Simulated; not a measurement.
# C2H2OS: energies of removing a hydrogen from a Python script

A script is to give energies of removing a hydrogen; the system is C2H2OS. SMILES: SC1=CO1.

Computed with an electronic-structure code, driven from Python. Level of theory: CAM-B3LYP/def2-TZVPP.

## (1) The structure

Bond lengths: S1–C2 1.578 Å, C2–C3 1.287 Å, C2–O4 1.373 Å, C3–O4 1.608 Å, S1–H5 1.345 Å, C3–H6 1.104 Å. Angles: S1–C2–C3 147.7°, S1–C2–O4 137.9°, C3–C2–O4 74.3°, C2–S1–H5 101.2°, C2–C3–O4 55.3°, C2–C3–H6 141.1°, O4–C3–H6 85.8°, C2–O4–C3 50.4°.

The script reads c2h2os.xyz:

```xyz
6

S    -0.94840    0.84850   -1.16820
C    -0.18020   -0.04550   -0.11940
C    -0.08400   -1.18120    0.47920
O     0.94580    0.04000    0.66220
H    -0.24030    1.99080   -1.10770
H     0.54920   -1.71670    1.20770
```

## (2) The script

Input file c2h2os.py:

```python
"""X-H bond energies of C2H2OS without relaxation."""

import dft as az

BASIS = "def2-TZVPP"
XC = "CAM-B3LYP"


def single_point(molecule, charge=0, unpaired=0):
    calc = molecule.calculation().basis(gaussian=BASIS).functional(XC)
    if charge:
        calc = calc.charge(charge)
    if unpaired:
        calc = calc.spin("collinear", total=unpaired)
    return calc.run().report["free_energy_ev"]

def without(molecule, index):
    rest = az.Crystal.molecule()
    for i, site in enumerate(molecule.cartesian_sites):
        if i != index:
            rest = rest.atom(site.symbol, site.position_ang)
    return rest

molecule = az.Crystal.molecule_from_extxyz("c2h2os.xyz")

whole = single_point(molecule, 0)
hydrogen = single_point(az.Crystal.molecule().atom("H", (0, 0, 0)), 0, 1)
print(f"E(molecule) = {whole:.5f} eV, E(H) = {hydrogen:.5f} eV")
for index in [4, 5]:
    radical = single_point(without(molecule, index), 0, 1)
    print(f"H{index}: homolysis {23.060548 * (radical + hydrogen - whole):.1f} kcal/mol")
    anion = single_point(without(molecule, index), -1)
    print(f"H{index}: loss of a proton {23.060548 * (anion - whole):.1f} kcal/mol")
```

## (3) The input behind the calls

The package turns the script's settings into the engine's input (first run):

```yaml
crystal:
  periodic: [false, false, false]
  atoms:
    - { symbol: S, position_ang: [-0.9484, 0.8485, -1.1682] }
    - { symbol: C, position_ang: [-0.1802, -0.0455, -0.1194] }
    - { symbol: C, position_ang: [-0.084, -1.1812, 0.4792] }
    - { symbol: O, position_ang: [0.9458, 0.04, 0.6622] }
    - { symbol: H, position_ang: [-0.2403, 1.9908, -1.1077] }
    - { symbol: H, position_ang: [0.5492, -1.7167, 1.2077] }
basis:
  gaussian:
    orbitals: def2-TZVPP
hamiltonian:
  xc: cam_b3lyp
```

## (4) Launch

On the command line:

```
$ python c2h2os.py
```

Standard output:

```text
E(molecule) = -14983.76227 eV, E(H) = -13.57334 eV
H4: homolysis 57.6 kcal/mol
H4: loss of a proton 327.6 kcal/mol
H5: homolysis 63.8 kcal/mol
H5: loss of a proton 350.5 kcal/mol
```

It took 26 s on 1 thread of Arm Neoverse V1, shared host; peak memory 0.4 GiB.

## (5) What changed from run to run

The engine's inputs for some of the other runs:

Run 2, against run 1:

```diff
@@ -4,6 +4 @@
-    - { symbol: S, position_ang: [-0.9484, 0.8485, -1.1682] }
-    - { symbol: C, position_ang: [-0.1802, -0.0455, -0.1194] }
-    - { symbol: C, position_ang: [-0.084, -1.1812, 0.4792] }
-    - { symbol: O, position_ang: [0.9458, 0.04, 0.6622] }
-    - { symbol: H, position_ang: [-0.2403, 1.9908, -1.1077] }
-    - { symbol: H, position_ang: [0.5492, -1.7167, 1.2077] }
+    - { symbol: H, position_ang: [0.0, 0.0, 0.0] }
@@ -14,0 +10,3 @@
+magnetization:
+  spin_polarized: true
+  initial_magnetization: 1.0
```

Run 3, against run 1:

```diff
@@ -8 +7,0 @@
-    - { symbol: H, position_ang: [-0.2403, 1.9908, -1.1077] }
@@ -14,0 +14,3 @@
+magnetization:
+  spin_polarized: true
+  initial_magnetization: 1.0
```

Run 6, against run 1:

```diff
@@ -9 +8,0 @@
-    - { symbol: H, position_ang: [0.5492, -1.7167, 1.2077] }
@@ -14,0 +14 @@
+total_charge: -1.0
```

## (6) What the script built

Run 6 starts from these 5 atoms:

```xyz
5

S    -0.948    0.849   -1.168
C    -0.180   -0.045   -0.119
C    -0.084   -1.181    0.479
O     0.946    0.040    0.662
H    -0.240    1.991   -1.108
```

## (7) The engine's runs

The 6 runs, in the order started:

```csv
run,system,unpaired or total moment,energy (eV),<S²>,SCF cycles,CPU time (s)
1,C2H2OS,not set,-14983.7623,0.00,19,4.2
2,H,1,-13.5733,0.75,9,0.1
3,C2HOS,1,-14967.6903,0.77,28,8.6
4,"C2HOS, charge -1",not set,-14969.5577,0.00,18,3.4
5,C2HOS,1,-14967.4242,0.76,21,6.3
6,"C2HOS, charge -1",not set,-14968.5614,0.00,18,3.4
```

Totals carry meaning only in balanced differences at one level of theory.

## (8) Outcome

| quantity | value |
| --- | --- |
| weakest bond to hydrogen among those tried (homolysis) | H4 (counted from 0), 57.6 kcal/mol |
| easiest loss of a proton among those tried | H4, 327.6 kcal/mol |
| runs compared | 6 |

Atoms are numbered as in the script, from 0. The fragments aren't relaxed and zero-point energy is left out, so these aren't bond dissociation enthalpies. Losing a bare proton in the gas phase costs far more than homolysis, as charges must be parted. All 6 runs converged (9 to 28 cycles). What to keep in mind:
- The geometry is a force-field or estimated start, not a minimum of this method, and the basis set is short of its limit. All parts are taken at fixed geometry, without zero-point energy.
- Anions want diffuse functions, which this basis lacks.
